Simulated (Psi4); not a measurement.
# InHCl2O (SMILES [OH][In]([Cl])[Cl]): HF/def2-SVP (core potential)

What is the vertical singlet–triplet gap of InHCl2O at HF/def2-SVP (core potential)? 

The calculation is run with Psi4 1.11.

1 further run of the same task is left out (set aside as unsound or not needed). Runs told in other sessions of the task aren't counted.

### Step 1. The molecule

The species is InHCl2O (5 atoms), meant as a singlet with charge 0. SMILES: `[OH][In]([Cl])[Cl]`. The coordinates come from a PBE0-D4/def2-TZVP relaxation.

Bond lengths: O1–In2 1.961 Å, In2–Cl3 2.307 Å, In2–Cl4 2.290 Å, O1–H5 0.962 Å. Angles: O1–In2–Cl3 119.6°, O1–In2–Cl4 119.8°, Cl3–In2–Cl4 120.6°, In2–O1–H5 111.7°.

### Step 2. Energy and forces at HF/def2-SVP (core potential)

job.json reads:

```json
{
  "schema_name": "qcschema_input",
  "schema_version": 1,
  "molecule": {
    "schema_name": "qcschema_molecule",
    "schema_version": 2,
    "symbols": ["O", "In", "Cl", "Cl", "H"],
    "geometry": [-0.65724675, 2.85386439, -0.25927042, -0.16610693, -0.81806244, -0.19048439, 3.25524222, -2.49557232, 1.92733167, -2.98690111, -3.40453059, -2.2121134, 0.6493099, 3.72502814, 0.65611291],
    "molecular_charge": 0,
    "molecular_multiplicity": 1,
    "fix_symmetry": "c1",
    "fix_com": true,
    "fix_orientation": true
  },
  "driver": "gradient",
  "model": {
    "method": "hf",
    "basis": "def2-SVP"
  },
  "keywords": {
    "puream": true,
    "e_convergence": 1e-09,
    "d_convergence": 1e-08,
    "scf_type": "pk",
    "scf_properties": ["WIBERG_LOWDIN_INDICES", "MAYER_INDICES", "QUADRUPOLE"]
  }
}
```

Started as:

```bash
$ psi4 --qcschema job.json -n 1 --memory 2200MB
```

stdout:

```text
[...]
    !!!  WARNING: ECP capability is in beta. Please check occupations closely.  !!!
[...]
  Running in c1 symmetry.
[...]
  Nuclear repulsion =  300.404504918511520
[...]
  Multiplicity = 1
[...]
  Nalpha       = 32
  Nbeta        = 32
[...]
    Number of basis functions: 81
[...]
   @RHF iter   1: -1183.26444012030311   -1.68929e+00   7.07196e-03 DIIS/ADIIS
[...]
   @RHF iter  12: -1183.41895979281708   -1.36424e-12   4.10701e-09 DIIS
[...]
    Orbital Energies [Eh]
    ---------------------
    Doubly Occupied:
       1A   -104.790992     2A   -104.790815     3A    -20.553484
       4A    -10.553165     5A    -10.553141     6A     -8.027640
       7A     -8.027619     8A     -8.025266     9A     -8.025187
      10A     -8.025149    11A     -8.025040    12A     -5.454741
      13A     -3.716514    14A     -3.712087    15A     -3.708879
      16A     -1.293839    17A     -1.131219    18A     -1.129151
      19A     -1.102153    20A     -1.099573    21A     -1.089060
      22A     -1.049770    23A     -1.038554    24A     -0.655682
      25A     -0.572881    26A     -0.510460    27A     -0.504066
      28A     -0.490321    29A     -0.472853    30A     -0.463690
      31A     -0.461054    32A     -0.458696
[...]
  @RHF Final Energy: -1183.41895979281708
   => Energetics <=
    Nuclear Repulsion Energy =            300.4045049185115204
    One-Electron Energy =               -2308.6214545467623793
    Two-Electron Energy =                 824.7979898354337820
    Total Energy =                      -1183.4189597928170770
[...]
 Multipole Moments:
 ------------------------------------------------------------------------------------
     Multipole            Electronic (a.u.)      Nuclear  (a.u.)        Total (a.u.)
 ------------------------------------------------------------------------------------
 L = 1.  Multiply by 2.5417464519 to convert [e a0] to [Debye]
 Dipole X            :          3.9164851           -3.5351108            0.3813744
 Dipole Y            :         91.2885699          -90.9251174            0.3634525
 Dipole Z            :         10.5356911          -10.2595120            0.2761791
 Magnitude           :                                                    0.5948268
 L = 2.  Multiply by 1.3450342976 to convert [e a0^2] to [Debye ang]
 Quadrupole XX       :       -379.5333418          336.2658740          -43.2674678
 Quadrupole XY       :        -22.7108864           25.0369205            2.3260340
[...]
  -Total Gradient:
     Atom            X                  Y                   Z
    ------   -----------------  -----------------  -----------------
       1       -0.016630322781    -0.008149147503    -0.011466988418
       2        0.001870454950    -0.006436302797     0.000807067089
       3       -0.007395357634     0.003665387723    -0.004585999965
       4        0.007501081221     0.007406906006     0.005403889734
       5        0.014654144249     0.003513156546     0.009842031575
[...]
```

The result, in JSON:

```text
{
 "driver": "gradient",
 "model": {
  "method": "hf",
  "basis": "def2-SVP"
 },
 "success": true,
 "return_result": [-0.01663032278122223, -0.008149147502858112, -0.011466988418403656, 0.0018704549495114483, -0.006436302797380385, 0.0008070670893391895, -0.00739535763383492, 0.0036653877232430687, -0.0045859999653122124, 0.007501081220824574, 0.007406906006288044, 0.005403889733524181, 0.01465414424938416, 0.0035131565459937397, 0.00984203157516983],
 "properties": {
  "calcinfo_nbasis": 81,
  "calcinfo_nmo": 81,
  "calcinfo_nalpha": 32,
  "calcinfo_nbeta": 32,
  "calcinfo_natom": 5,
  "nuclear_repulsion_energy": 300.4045049185115,
  "return_energy": -1183.418959792817,
  "return_gradient": [-0.01663032278122223, -0.008149147502858112, -0.011466988418403656, 0.0018704549495114483, -0.006436302797380385, 0.0008070670893391895, -0.00739535763383492, 0.0036653877232430687, -0.0045859999653122124, 0.007501081220824574, 0.007406906006288044, 0.005403889733524181, 0.01465414424938416, 0.0035131565459937397, 0.00984203157516983],
  "scf_one_electron_energy": -2308.6214545467624,
  "scf_two_electron_energy": 824.7979898354338,
  "scf_dipole_moment": [0.38137436135138314, 0.36345246924923913, 0.27617906503199485],
  "scf_total_energy": -1183.418959792817,
  "scf_total_gradient": [-0.01663032278122223, -0.008149147502858112, -0.011466988418403656, 0.0018704549495114483, -0.006436302797380385, 0.0008070670893391895, -0.00739535763383492, 0.0036653877232430687, -0.0045859999653122124, 0.007501081220824574, 0.007406906006288044, 0.005403889733524181, 0.01465414424938416, 0.0035131565459937397, 0.00984203157516983],
  "scf_iterations": 12
 }
}
```

It took 4.2 s on 1 thread of Intel Xeon 6975P-C (Granite Rapids), shared host; peak memory 0.27 GiB.

### Step 3. The triplet, same level

cl2hino_ase.py reads:

```python
import numpy as np
from ase.calculators.psi4 import Psi4
from ase import Atoms

mol = Atoms(['O', 'In', 'Cl', 'Cl', 'H'], positions=[
    [-0.347800, 1.510200, -0.137200],
    [-0.087900, -0.432900, -0.100800],
    [1.722600, -1.320600, 1.019900],
    [-1.580600, -1.801600, -1.170600],
    [0.343600, 1.971200, 0.347200],
])
calc = Psi4(atoms=mol, method='hf', basis='def2-SVP', memory='2200MB', num_threads=1, charge=0, multiplicity=3, label='psi4-calc', reference='uhf')
calc.psi4.set_options({'puream': True, 'e_convergence': 1e-09, 'd_convergence': 1e-08, 'scf_type': 'pk', 'maxiter': 100})
mol.calc = calc

forces = mol.get_forces()
print(f'energy: {mol.get_potential_energy():.6f} eV')
print('forces / eV A^-1')
print(np.round(forces, 5))
```

Started as:

```bash
$ python cl2hino_ase.py
```

psi4-calc.dat (excerpt; [...] marks lines left out):

```text
[...]
    !!!  WARNING: ECP capability is in beta. Please check occupations closely.  !!!
[...]
  Running in c1 symmetry.
[...]
  Nuclear repulsion =  300.404504641019855
[...]
  Multiplicity = 3
[...]
  Nalpha       = 33
  Nbeta        = 31
[...]
    Number of basis functions: 81
[...]
   @UHF iter   1: -1183.01729788499415   -1.40940e+00   7.26754e-03 ADIIS/DIIS
[...]
   @UHF iter  26: -1183.20960045077936   -2.54659e-11   8.75314e-09 DIIS
[...]
   @S^2 Observed:                2.018938045E+00
[...]
  @UHF Final Energy: -1183.20960045077936
   => Energetics <=
    Nuclear Repulsion Energy =            300.4045046410198552
    One-Electron Energy =               -2308.5067358472206251
    Two-Electron Energy =                 824.8926307554213508
    Total Energy =                      -1183.2096004507793623
  UHF NO Occupations:
  HONO-2 :   31  A 1.9957903
  HONO-1 :   32  A 1.0000000
  HONO-0 :   33  A 1.0000000
  LUNO+0 :   34  A 0.0042097
  LUNO+1 :   35  A 0.0028158
[...]
 Multipole Moments:
 ------------------------------------------------------------------------------------
     Multipole            Electronic (a.u.)      Nuclear  (a.u.)        Total (a.u.)
 ------------------------------------------------------------------------------------
 L = 1.  Multiply by 2.5417464519 to convert [e a0] to [Debye]
 Dipole X            :         -0.4809375            2.6672025            2.1862650
 Dipole Y            :         10.9594278          -11.3653844           -0.4059566
 Dipole Z            :          0.4512359            0.9433069            1.3945427
 Magnitude           :                                                    2.6247486
[...]
  -Total Gradient:
     Atom            X                  Y                   Z
    ------   -----------------  -----------------  -----------------
       1       -0.011238551804    -0.036538511395    -0.009727617505
       2        0.070304396513    -0.043786414106     0.042478656948
       3       -0.103923181159     0.051909803752    -0.064144673625
       4        0.029798462271     0.025936874204     0.021375347561
       5        0.015058874214     0.002478247555     0.010018286621
[...]
```

Standard output:

```text
energy: -32196.773186 eV
forces / eV A^-1
[[ 0.57791  1.87889  0.50021]
 [-3.6152   2.25159 -2.18434]
 [ 5.34394 -2.66931  3.29845]
 [-1.5323  -1.33373 -1.09916]
 [-0.77436 -0.12744 -0.51516]]
```

Run time: 5.1 s. Hardware: 1 thread of Intel Xeon 6975P-C (Granite Rapids), shared host; peak memory 0.28 GiB.

### Step 4. Results

Level: HF/def2-SVP (core potential).

| quantity | value |
| --- | --- |
| singlet: total energy | -1183.41896 Eh |
| singlet: dipole moment | 1.51 D |
| singlet: HOMO energy | -12.48 eV |
| singlet: LUMO energy | 1.10 eV |
| singlet: HOMO–LUMO gap | 13.58 eV |
| singlet: largest force on an atom | 1.120 eV/Å |
| triplet: total energy | -1183.20960 Eh |
| triplet: dipole moment | 6.67 D |
| triplet: HOMO energy (highest over α and β) | -5.85 eV |
| triplet: LUMO energy (lowest over α and β) | -3.48 eV |
| triplet: ⟨S²⟩ | 2.019 |
| triplet: largest force on an atom | 6.824 eV/Å |
| vertical energy of the triplet above the singlet | 5.697 eV |

In words: At this shape the triplet lies 5.70 eV (550 kJ/mol) above the singlet. The largest force (singlet) is 1.12 eV/Å: the shape isn't a stationary point for this species at this level.
